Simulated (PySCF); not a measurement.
# CBr: the SCF solver's settings

Aim: find out which solver settings change the answer for CBr.

Program: PySCF 2.14.0. Level of theory: method and basis as typed in the scripts. These are calculated values, not measurements.

3 further runs of the same task are left out: 3 that didn't finish.

## 1. The starting structure

CBr: 2 atoms, charge 0, spin multiplicity 2.

Bond lengths: C1–Br2 1.825 Å.

## 2. The base run

input.py

```python
from pyscf import gto, scf

mol = gto.M(
    atom='C 0 0 0; Br 0 0 1.825',
    basis='cc-pvdz',
    charge=0,
    spin=1,
    verbose=4,
)
mf = scf.UHF(mol)
mf.kernel()
mf.analyze()
print('orbital energies (hartree):', [e[max(0, n-3):n+3].round(4) for e, n in zip(mf.mo_energy, mol.nelec)])
```

The run is started by

```
$ OMP_NUM_THREADS=1 python input.py
```

The log of this run is left out.

It gives: E(SCF) = -2610.111223 Eh, 12 cycles, ⟨S²⟩ = 0.762, μ = 0.96 D.

The bond length is a typed value, not an optimised one.

## 3. Second-order solver on

Variant 1 changes second-order solver: off → on.

input.py, as its differences from that of step 2:

```diff
@@ -10,2 +10,3 @@
 mf = scf.UHF(mol)
+mf = mf.newton()
 mf.kernel()
```

The run is started by

```
$ OMP_NUM_THREADS=1 python input.py
```

What it wrote:

```text
PySCF version 2.14.0

[INPUT] verbose = 4
[INPUT] num. atoms = 2
[INPUT] num. electrons = 41
[INPUT] charge = 0
[INPUT] spin (= nelec alpha-beta = 2S) = 1
[INPUT] symmetry False subgroup None
[INPUT] Mole.unit = angstrom
[INPUT] Symbol           X                Y                Z      unit          X                Y                Z       unit  Magmom
[INPUT]  1 C      0.000000000000   0.000000000000   0.000000000000 AA    0.000000000000   0.000000000000   0.000000000000 Bohr   0.0
[INPUT]  2 Br     0.000000000000   0.000000000000   1.825000000000 AA    0.000000000000   0.000000000000   3.448750177331 Bohr   0.0

nuclear repulsion = 60.8916242702466
number of shells = 11
number of NR pGTOs = 103
number of NR cGTOs = 41
basis = cc-pvdz
ecp = {}

******** <class 'pyscf.soscf.newton_ah.SecondOrderUHF'> ********
method = SecondOrderUHF
initial guess = minao
damping factor = 0
level_shift factor = 0
DIIS = <class 'pyscf.scf.diis.CDIIS'>
diis_start_cycle = 1
diis_space = 8
diis_damp = 0
SCF conv_tol = 1e-09
SCF conv_tol_grad = None
SCF max_cycles = 50
direct_scf = True
direct_scf_tol = 1e-13
number electrons alpha = 21  beta = 20
******** <class 'pyscf.scf.uhf.UHF'> Newton solver flags ********
SCF tol = 1e-09
conv_tol_grad = None
max. SCF cycles = 50
direct_scf = True
direct_scf_tol = 1e-13
max_cycle_inner = 12
max_stepsize = 0.05
ah_start_tol = 1e+09
ah_level_shift = 0
ah_conv_tol = 1e-12
ah_lindep = 1e-14
ah_start_cycle = 1
ah_max_cycle = 40
ah_grad_trust_region = 2.5
kf_interval = 4
kf_trust_region = 5
canonicalization = True
Set conv_tol_grad to 3.16228e-05

[... the frontier-level lines of each cycle are left out ...]

Initial guess E= -2610.05576397071  |g|= 0.255799
macro= 0  E= -2610.11120173047  delta_E= -0.0554378  |g|= 0.00517467  4 KF 13 JK
macro= 1  E= -2610.11122291911  delta_E= -2.11886e-05  |g|= 1.31801e-05  3 KF 11 JK
macro= 2  E= -2610.11122291911  delta_E= 1.36424e-12  |g|= 3.44465e-06  1 KF 2 JK
Canonicalize SCF orbitals
macro X = 3  E=-2610.11122291911  |g|= 3.44465e-06  total 9 KF 30 JK
converged SCF energy = -2610.11122291911  <S^2> = 0.76185741  2S+1 = 2.0118225
**** SCF Summaries ****
Total Energy =                       -2610.111222919111697
Nuclear Repulsion Energy =              60.891624270246581
One-electron Energy =                -3752.763017251038036
Two-electron Energy =                 1081.760170061679901
Two-electron Coulomb Energy =         1176.444866791921868
DFT Exchange-Correlation Energy =      -94.684696730241967
**** MO energy ****
                             alpha | beta                alpha | beta
MO #1   energy= -490.111398382822  | -490.111302577005  occ= 1 | 1
MO #2   energy= -65.2482095730719  | -65.2480802171633  occ= 1 | 1
MO #3   energy= -58.6043754910994  | -58.604718661885   occ= 1 | 1
MO #4   energy= -58.604118107301   | -58.6041286206195  occ= 1 | 1
MO #5   energy= -58.6038911687595  | -58.6030180724932  occ= 1 | 1
MO #6   energy= -11.3732319721378  | -11.3474747634015  occ= 1 | 1
MO #7   energy= -9.8977639883733   | -9.89750550397622  occ= 1 | 1
MO #8   energy= -7.50859722259661  | -7.5095608545792   occ= 1 | 1
MO #9   energy= -7.50355563179025  | -7.50414212385865  occ= 1 | 1
MO #10  energy= -7.50273774773512  | -7.50020231063368  occ= 1 | 1
MO #11  energy= -3.24576934643214  | -3.24603143927755  occ= 1 | 1
MO #12  energy= -3.24314092608134  | -3.24359761700118  occ= 1 | 1
MO #13  energy= -3.241279277279    | -3.24034464989219  occ= 1 | 1
MO #14  energy= -3.23540446726995  | -3.23481182992423  occ= 1 | 1
MO #15  energy= -3.23525201637975  | -3.23451990105741  occ= 1 | 1
MO #16  energy= -1.11166439176836  | -1.08933781385385  occ= 1 | 1
MO #17  energy= -0.795789070688308 | -0.713868824916262 occ= 1 | 1
MO #18  energy= -0.53820169604126  | -0.472735046309267 occ= 1 | 1
MO #19  energy= -0.477793175319633 | -0.460001910297946 occ= 1 | 1
MO #20  energy= -0.471713749965635 | -0.447892627550231 occ= 1 | 1
MO #21  energy= -0.375514359071638 | 0.0579891496458738 occ= 1 | 0
MO #22  energy= 0.0328498267532845 | 0.111633164415689  occ= 0 | 0
MO #23  energy= 0.174007112903838  | 0.196165882852101  occ= 0 | 0
MO #24  energy= 0.568230459572568  | 0.573643381819714  occ= 0 | 0
MO #25  energy= 0.631237763623753  | 0.668908358125186  occ= 0 | 0
MO #26  energy= 0.65964529263387   | 0.669404739573644  occ= 0 | 0
MO #27  energy= 0.668932440822898  | 0.680553936602662  occ= 0 | 0
MO #28  energy= 0.679384752731583  | 0.694593146625699  occ= 0 | 0
MO #29  energy= 0.682233977170199  | 0.733598689951395  occ= 0 | 0
MO #30  energy= 0.718761269942148  | 0.733801501082462  occ= 0 | 0
MO #31  energy= 0.728620678169913  | 0.733988394894153  occ= 0 | 0
MO #32  energy= 0.728721846457454  | 0.773447802940391  occ= 0 | 0
MO #33  energy= 0.773501704883574  | 0.788063862699456  occ= 0 | 0
MO #34  energy= 0.786529566214748  | 0.808916515251046  occ= 0 | 0
MO #35  energy= 0.950919147898964  | 0.979950518038987  occ= 0 | 0
MO #36  energy= 1.20959700562198   | 1.22041753024059   occ= 0 | 0
MO #37  energy= 1.35110494892127   | 1.43354015016486   occ= 0 | 0
MO #38  energy= 1.35271281126408   | 1.43446220377466   occ= 0 | 0
MO #39  energy= 1.55738322446647   | 1.58504795302999   occ= 0 | 0
MO #40  energy= 1.57668870416429   | 1.62491830891289   occ= 0 | 0
MO #41  energy= 1.96818135295899   | 1.99303949264762   occ= 0 | 0

To work with the spin densities directly, `use mulliken_meta_spin()` only printing them here.

 ** Mulliken spin pop alpha/beta on meta-lowdin orthogonal AOs **
 ** Mulliken Spin Density (per AO)  **
spin_pop of  0 C 1s       -0.00000
spin_pop of  0 C 2s        0.03209
spin_pop of  0 C 3s       -0.00090
spin_pop of  0 C 2px       0.04564
spin_pop of  0 C 2py       0.90680
spin_pop of  0 C 2pz       0.00737
spin_pop of  0 C 3px       0.00012
spin_pop of  0 C 3py       0.00263
spin_pop of  0 C 3pz      -0.00050
spin_pop of  0 C 3dxy      0.00002
spin_pop of  0 C 3dyz      0.00086
spin_pop of  0 C 3dz^2     0.00073
spin_pop of  0 C 3dxz      0.00027
spin_pop of  0 C 3dx2-y2    0.00019
spin_pop of  1 Br 1s       -0.00000
spin_pop of  1 Br 2s        0.00000
spin_pop of  1 Br 3s       -0.00012
spin_pop of  1 Br 4s        0.00056
spin_pop of  1 Br 5s        0.00025
spin_pop of  1 Br 2px      -0.00000
spin_pop of  1 Br 2py       0.00000
spin_pop of  1 Br 2pz      -0.00000
spin_pop of  1 Br 3px      -0.00000
spin_pop of  1 Br 3py       0.00001
spin_pop of  1 Br 3pz      -0.00001
spin_pop of  1 Br 4px      -0.01851
spin_pop of  1 Br 4py       0.05855
spin_pop of  1 Br 4pz      -0.03982
spin_pop of  1 Br 5px       0.00002
spin_pop of  1 Br 5py       0.00086
spin_pop of  1 Br 5pz      -0.00002
spin_pop of  1 Br 3dxy      0.00000
spin_pop of  1 Br 3dyz      0.00000
spin_pop of  1 Br 3dz^2    -0.00000
spin_pop of  1 Br 3dxz     -0.00000
spin_pop of  1 Br 3dx2-y2    0.00000
spin_pop of  1 Br 4dxy      0.00000
spin_pop of  1 Br 4dyz      0.00256
spin_pop of  1 Br 4dz^2     0.00014
spin_pop of  1 Br 4dxz      0.00020
spin_pop of  1 Br 4dx2-y2    0.00001
 ** Mulliken Spin Density (per atom)  **
spin density of  0 C =      0.99533
spin density of  1 Br =      0.00467
 ** Mulliken pop alpha/beta on meta-lowdin orthogonal AOs **
 ** Mulliken pop       alpha | beta **
pop of  0 C 1s        0.99999 | 1.00000
pop of  0 C 2s        0.92662 | 0.89452
pop of  0 C 3s        0.00428 | 0.00519
pop of  0 C 2px       0.12728 | 0.08163
pop of  0 C 2py       0.96768 | 0.06088
pop of  0 C 2pz       0.49387 | 0.48650
pop of  0 C 3px       0.00024 | 0.00013
pop of  0 C 3py       0.00268 | 0.00005
pop of  0 C 3pz       0.00058 | 0.00108
pop of  0 C 3dxy      0.00008 | 0.00006
pop of  0 C 3dyz      0.00184 | 0.00098
pop of  0 C 3dz^2     0.00528 | 0.00455
pop of  0 C 3dxz      0.00151 | 0.00123
pop of  0 C 3dx2-y2    0.00068 | 0.00049
pop of  1 Br 1s        1.00000 | 1.00000
pop of  1 Br 2s        0.99998 | 0.99997
pop of  1 Br 3s        0.99873 | 0.99885
pop of  1 Br 4s        0.94565 | 0.94509
pop of  1 Br 5s        0.00227 | 0.00202
pop of  1 Br 2px       1.00000 | 1.00000
pop of  1 Br 2py       1.00000 | 1.00000
pop of  1 Br 2pz       1.00000 | 1.00000
pop of  1 Br 3px       0.99998 | 0.99998
pop of  1 Br 3py       0.99999 | 0.99998
pop of  1 Br 3pz       0.99995 | 0.99996
pop of  1 Br 4px       0.89679 | 0.91530
pop of  1 Br 4py       0.99521 | 0.93666
pop of  1 Br 4pz       0.61290 | 0.65271
pop of  1 Br 5px       0.00004 | 0.00002
pop of  1 Br 5py       0.00088 | 0.00002
pop of  1 Br 5pz       0.00380 | 0.00382
pop of  1 Br 3dxy      0.99999 | 0.99999
pop of  1 Br 3dyz      0.99999 | 0.99999
pop of  1 Br 3dz^2     0.99996 | 0.99996
pop of  1 Br 3dxz      0.99999 | 0.99999
pop of  1 Br 3dx2-y2    0.99999 | 0.99999
pop of  1 Br 4dxy      0.00001 | 0.00001
pop of  1 Br 4dyz      0.00401 | 0.00145
pop of  1 Br 4dz^2     0.00534 | 0.00520
pop of  1 Br 4dxz      0.00193 | 0.00173
pop of  1 Br 4dx2-y2    0.00004 | 0.00003
In total            21.00000 | 20.00000
 ** Mulliken atomic charges   ( Nelec_alpha | Nelec_beta ) **
charge of  0C =     -0.06988  (     3.53260      2.53728 )
charge of  1Br =      0.06988  (    17.46740     17.46272 )
Dipole moment(X, Y, Z, Debye): -0.00000, -0.00000,  0.96348
orbital energies (hartree): [array([-0.4778, -0.4717, -0.3755,  0.0328,  0.174 ,  0.5682]), array([-0.4727, -0.46  , -0.4479,  0.058 ,  0.1116,  0.1962])]
```

It took 1 s on 1 thread of Arm Neoverse V1, shared host; peak memory 0.14 GiB.

Result: E(SCF) = -2610.111223 Eh (no change), 3 macro-iterations, ⟨S²⟩ = 0.762, μ = 0.96 D.

## 4. Smearing width 0.05 hartree

Variant 2 changes smearing width: none → 0.05 hartree.

input.py, as its differences from that of step 2:

```diff
@@ -10,2 +10,3 @@
 mf = scf.UHF(mol)
+mf = scf.addons.smearing_(mf, sigma=0.05, method='fermi')
 mf.kernel()
```

The run is started by

```
$ OMP_NUM_THREADS=1 python input.py
```

What it wrote:

```text
[... 20 set-up lines left out, the same as in an earlier log ...]
******** <class 'pyscf.scf.smearing.SmearingUHF'> ********
method = SmearingUHF
[... 13 set-up lines left out, the same as in an earlier log ...]
Set gradient conv threshold to 3.16228e-05
init E= -2608.98792275392
    sigma = 0.05  Optimized mu = -0.0933249762936  entropy = 2.48047755335
    Total E(T) = -2609.88705330625  Free energy = -2610.01107718392  E0 = -2609.94906524509
cycle= 1 E= -2609.88705330625  delta_E= -0.899  |g|= 0.339  |ddm|= 0.834
    sigma = 0.05  Optimized mu = -0.174721907451  entropy = 2.36922327617
    Total E(T) = -2609.90626536671  Free energy = -2610.02472653052  E0 = -2609.96549594861
cycle= 2 E= -2609.90626536671  delta_E= -0.0192  |g|= 0.449  |ddm|= 0.393
    sigma = 0.05  Optimized mu = -0.111555895944  entropy = 2.32449416972
    Total E(T) = -2609.93367526306  Free energy = -2610.04989997155  E0 = -2609.9917876173
cycle= 3 E= -2609.93367526306  delta_E= -0.0274  |g|= 0.0434  |ddm|= 0.171
    sigma = 0.05  Optimized mu = -0.105589912472  entropy = 2.32196198646
    Total E(T) = -2609.93470096808  Free energy = -2610.05079906741  E0 = -2609.99275001774
cycle= 4 E= -2609.93470096808  delta_E= -0.00103  |g|= 0.014  |ddm|= 0.0451
    sigma = 0.05  Optimized mu = -0.105661421555  entropy = 2.32084433723
    Total E(T) = -2609.93498321225  Free energy = -2610.05102542911  E0 = -2609.99300432068
cycle= 5 E= -2609.93498321225  delta_E= -0.000282  |g|= 0.00345  |ddm|= 0.0282
    sigma = 0.05  Optimized mu = -0.105542262394  entropy = 2.32132964091
    Total E(T) = -2609.93498697952  Free energy = -2610.05105346157  E0 = -2609.99302022054
cycle= 6 E= -2609.93498697952  delta_E= -3.77e-06  |g|= 0.0015  |ddm|= 0.0107
    sigma = 0.05  Optimized mu = -0.10552006503  entropy = 2.32138563087
    Total E(T) = -2609.93498601197  Free energy = -2610.05105529351  E0 = -2609.99302065274
cycle= 7 E= -2609.93498601197  delta_E= 9.68e-07  |g|= 0.000278  |ddm|= 0.00285
    sigma = 0.05  Optimized mu = -0.10551202043  entropy = 2.32140790695
    Total E(T) = -2609.9349849417  Free energy = -2610.05105533705  E0 = -2609.99302013937
cycle= 8 E= -2609.9349849417  delta_E= 1.07e-06  |g|= 3.03e-05  |ddm|= 0.0004
    sigma = 0.05  Optimized mu = -0.10551716017  entropy = 2.32141316322
    Total E(T) = -2609.93498467919  Free energy = -2610.05105533735  E0 = -2609.99302000827
cycle= 9 E= -2609.93498467919  delta_E= 2.63e-07  |g|= 5.13e-06  |ddm|= 2.72e-05
    sigma = 0.05  Optimized mu = -0.105515759987  entropy = 2.32141254024
    Total E(T) = -2609.93498471035  Free energy = -2610.05105533736  E0 = -2609.99302002385
cycle= 10 E= -2609.93498471035  delta_E= -3.12e-08  |g|= 3.84e-07  |ddm|= 4.44e-06
    sigma = 0.05  Optimized mu = -0.105515885088  entropy = 2.32141251404
    Total E(T) = -2609.93498471166  Free energy = -2610.05105533736  E0 = -2609.99302002451
cycle= 11 E= -2609.93498471166  delta_E= -1.31e-09  |g|= 9.38e-08  |ddm|= 4.76e-07
    sigma = 0.05  Optimized mu = -0.105515886311  entropy = 2.32141251503
    Total E(T) = -2609.93498471161  Free energy = -2610.05105533736  E0 = -2609.99302002449
cycle= 12 E= -2609.93498471161  delta_E= 4.91e-11  |g|= 3.93e-08  |ddm|= 1.35e-07
    sigma = 0.05  Optimized mu = -0.105515882187  entropy = 2.32141251379
    Total E(T) = -2609.93498471167  Free energy = -2610.05105533736  E0 = -2609.99302002452
Extra cycle  E= -2609.93498471167  delta_E= -6.46e-11  |g|= 3.33e-08  |ddm|= 2.73e-08
converged SCF energy = -2609.93498471167  <S^2> = -2.8421709e-14  2S+1 = 1
**** SCF Summaries ****
Total Energy =                       -2609.934984711674133
One-electron Energy =                -3752.027797661991372
Two-electron Energy =                 1081.201188680070572
Two-electron Coulomb Energy =         1175.651261593562594
DFT Exchange-Correlation Energy =      -94.450072913492022
(Electronic) Entropy                     2.321412513788177
(Electronic) Zero Point Energy       -2609.993020024518955
Free Energy =                        -2610.051055337363323
**** MO energy ****
                             alpha | beta                alpha | beta
MO #1   energy= -490.132652692019  | -490.132652692019  occ= 1 | 1
MO #2   energy= -65.2685951516897  | -65.2685951516897  occ= 1 | 1
MO #3   energy= -58.6249343535952  | -58.6249343535952  occ= 1 | 1
MO #4   energy= -58.6243385998932  | -58.6243385998932  occ= 1 | 1
MO #5   energy= -58.6243385998931  | -58.6243385998931  occ= 1 | 1
MO #6   energy= -11.400978065597   | -11.400978065597   occ= 1 | 1
MO #7   energy= -9.91728208967634  | -9.91728208967634  occ= 1 | 1
MO #8   energy= -7.5279824208697   | -7.5279824208697   occ= 1 | 1
MO #9   energy= -7.52244300907947  | -7.52244300907947  occ= 1 | 1
MO #10  energy= -7.52244300907944  | -7.52244300907944  occ= 1 | 1
MO #11  energy= -3.2646349343853   | -3.2646349343853   occ= 1 | 1
MO #12  energy= -3.2614440398658   | -3.2614440398658   occ= 1 | 1
MO #13  energy= -3.26144403986569  | -3.26144403986569  occ= 1 | 1
MO #14  energy= -3.25532144692926  | -3.25532144692926  occ= 1 | 1
MO #15  energy= -3.25532144692919  | -3.25532144692919  occ= 1 | 1
MO #16  energy= -1.11167847646004  | -1.11167847646004  occ= 1 | 1
MO #17  energy= -0.76620449898064  | -0.76620449898064  occ= 0.999998 | 0.999998
MO #18  energy= -0.486412511359306 | -0.486412511359306 occ= 0.999509 | 0.999509
MO #19  energy= -0.486412511359303 | -0.486412511359303 occ= 0.999509 | 0.999509
MO #20  energy= -0.474231423615259 | -0.474231423615259 occ= 0.999373 | 0.999373
MO #21  energy= -0.0503017414694209 | -0.0503017414694209 occ= 0.248938 | 0.248938
MO #22  energy= -0.0503017414693059 | -0.0503017414693059 occ= 0.248938 | 0.248938
MO #23  energy= 0.173838506158955  | 0.173838506158955  occ= 0.00373194 | 0.00373194
MO #24  energy= 0.563963993426106  | 0.563963993426106  occ= 1.53099e-06 | 1.53099e-06
MO #25  energy= 0.654805764313991  | 0.654805764313991  occ= 2.48846e-07 | 2.48846e-07
MO #26  energy= 0.663013184225367  | 0.663013184225367  occ= 2.11174e-07 | 2.11174e-07
MO #27  energy= 0.663013184225393  | 0.663013184225393  occ= 2.11174e-07 | 2.11174e-07
MO #28  energy= 0.678715019447542  | 0.678715019447542  occ= 1.54261e-07 | 1.54261e-07
MO #29  energy= 0.706586018947184  | 0.706586018947184  occ= 8.83431e-08 | 8.83431e-08
MO #30  energy= 0.706586018947213  | 0.706586018947213  occ= 8.83431e-08 | 8.83431e-08
MO #31  energy= 0.718889221692399  | 0.718889221692399  occ= 6.9073e-08 | 6.9073e-08
MO #32  energy= 0.718889221692403  | 0.718889221692403  occ= 6.9073e-08 | 6.9073e-08
MO #33  energy= 0.778721642244822  | 0.778721642244822  occ= 2.08742e-08 | 2.08742e-08
MO #34  energy= 0.778721642244846  | 0.778721642244846  occ= 2.08742e-08 | 2.08742e-08
MO #35  energy= 0.957450322221024  | 0.957450322221024  occ= 5.8505e-10 | 5.8505e-10
MO #36  energy= 1.2034037331399    | 1.2034037331399    occ= 4.27434e-12 | 4.27434e-12
MO #37  energy= 1.3876719139085    | 1.3876719139085    occ= 1.07235e-13 | 1.07235e-13
MO #38  energy= 1.38767191390852   | 1.38767191390852   occ= 1.07235e-13 | 1.07235e-13
MO #39  energy= 1.57965505725317   | 1.57965505725317   occ= 2.30564e-15 | 2.30564e-15
MO #40  energy= 1.57965505725318   | 1.57965505725318   occ= 2.30564e-15 | 2.30564e-15
MO #41  energy= 1.9729359001216    | 1.9729359001216    occ= 0 | 0

To work with the spin densities directly, `use mulliken_meta_spin()` only printing them here.

 ** Mulliken spin pop alpha/beta on meta-lowdin orthogonal AOs **
 ** Mulliken Spin Density (per AO)  **
spin_pop of  0 C 1s        0.00000
spin_pop of  0 C 2s        0.00000
spin_pop of  0 C 3s        0.00000
spin_pop of  0 C 2px       0.00000
spin_pop of  0 C 2py       0.00000
spin_pop of  0 C 2pz       0.00000
spin_pop of  0 C 3px       0.00000
spin_pop of  0 C 3py       0.00000
spin_pop of  0 C 3pz       0.00000
spin_pop of  0 C 3dxy      0.00000
spin_pop of  0 C 3dyz      0.00000
spin_pop of  0 C 3dz^2     0.00000
spin_pop of  0 C 3dxz      0.00000
spin_pop of  0 C 3dx2-y2    0.00000
spin_pop of  1 Br 1s        0.00000
spin_pop of  1 Br 2s        0.00000
spin_pop of  1 Br 3s        0.00000
spin_pop of  1 Br 4s        0.00000
spin_pop of  1 Br 5s        0.00000
spin_pop of  1 Br 2px       0.00000
spin_pop of  1 Br 2py       0.00000
spin_pop of  1 Br 2pz       0.00000
spin_pop of  1 Br 3px       0.00000
spin_pop of  1 Br 3py       0.00000
spin_pop of  1 Br 3pz       0.00000
spin_pop of  1 Br 4px       0.00000
spin_pop of  1 Br 4py       0.00000
spin_pop of  1 Br 4pz       0.00000
spin_pop of  1 Br 5px       0.00000
spin_pop of  1 Br 5py       0.00000
spin_pop of  1 Br 5pz       0.00000
spin_pop of  1 Br 3dxy      0.00000
spin_pop of  1 Br 3dyz      0.00000
spin_pop of  1 Br 3dz^2     0.00000
spin_pop of  1 Br 3dxz      0.00000
spin_pop of  1 Br 3dx2-y2    0.00000
spin_pop of  1 Br 4dxy      0.00000
spin_pop of  1 Br 4dyz      0.00000
spin_pop of  1 Br 4dz^2     0.00000
spin_pop of  1 Br 4dxz      0.00000
spin_pop of  1 Br 4dx2-y2    0.00000
 ** Mulliken Spin Density (per atom)  **
spin density of  0 C =      0.00000
spin density of  1 Br =      0.00000
 ** Mulliken pop alpha/beta on meta-lowdin orthogonal AOs **
 ** Mulliken pop       alpha | beta **
pop of  0 C 1s        1.00000 | 1.00000
pop of  0 C 2s        0.91413 | 0.91413
pop of  0 C 3s        0.00422 | 0.00422
pop of  0 C 2px       0.32335 | 0.32335
pop of  0 C 2py       0.32335 | 0.32335
pop of  0 C 2pz       0.48980 | 0.48980
pop of  0 C 3px       0.00810 | 0.00810
pop of  0 C 3py       0.00810 | 0.00810
pop of  0 C 3pz       0.00092 | 0.00092
pop of  0 C 3dxy      0.00000 | 0.00000
pop of  0 C 3dyz      0.00156 | 0.00156
pop of  0 C 3dz^2     0.00475 | 0.00475
pop of  0 C 3dxz      0.00156 | 0.00156
pop of  0 C 3dx2-y2    0.00000 | 0.00000
pop of  1 Br 1s        1.00000 | 1.00000
pop of  1 Br 2s        0.99998 | 0.99998
pop of  1 Br 3s        0.99874 | 0.99874
pop of  1 Br 4s        0.94504 | 0.94504
pop of  1 Br 5s        0.00205 | 0.00205
pop of  1 Br 2px       1.00000 | 1.00000
pop of  1 Br 2py       1.00000 | 1.00000
pop of  1 Br 2pz       1.00000 | 1.00000
pop of  1 Br 3px       0.99998 | 0.99998
pop of  1 Br 3py       0.99998 | 0.99998
pop of  1 Br 3pz       0.99996 | 0.99996
pop of  1 Br 4px       0.91081 | 0.91081
pop of  1 Br 4py       0.91081 | 0.91081
pop of  1 Br 4pz       0.63403 | 0.63403
pop of  1 Br 5px       0.00032 | 0.00032
pop of  1 Br 5py       0.00032 | 0.00032
pop of  1 Br 5pz       0.00429 | 0.00429
pop of  1 Br 3dxy      0.99999 | 0.99999
pop of  1 Br 3dyz      0.99999 | 0.99999
pop of  1 Br 3dz^2     0.99996 | 0.99996
pop of  1 Br 3dxz      0.99999 | 0.99999
pop of  1 Br 3dx2-y2    0.99999 | 0.99999
pop of  1 Br 4dxy      0.00001 | 0.00001
pop of  1 Br 4dyz      0.00435 | 0.00435
pop of  1 Br 4dz^2     0.00524 | 0.00524
pop of  1 Br 4dxz      0.00435 | 0.00435
pop of  1 Br 4dx2-y2    0.00001 | 0.00001
In total            20.50000 | 20.50000
 ** Mulliken atomic charges   ( Nelec_alpha | Nelec_beta ) **
charge of  0C =     -0.15968  (     3.07984      3.07984 )
charge of  1Br =      0.15968  (    17.42016     17.42016 )
Dipole moment(X, Y, Z, Debye): -0.00000,  0.00000,  1.60102
orbital energies (hartree): [array([-0.4864, -0.4742, -0.0503, -0.0503,  0.1738,  0.564 ]), array([-0.4864, -0.4864, -0.4742, -0.0503, -0.0503,  0.1738])]
```

Run time: 0.94 s. Hardware: 1 thread of Arm Neoverse V1, shared host.

Outcome: E(SCF) = -2609.934985 Eh, 12 cycles, ⟨S²⟩ = 0.000, μ = 1.60 D.

Smearing with one chemical potential does not keep the typed spin. The energy is that at the smeared occupations, without the entropy term. Smearing with one chemical potential need not keep the typed spin, and ⟨S²⟩ has no meaning at fractional occupations. Both spins end with the same levels: the smearing has lost the typed open shell.

(Continued in part 2 of 3.)
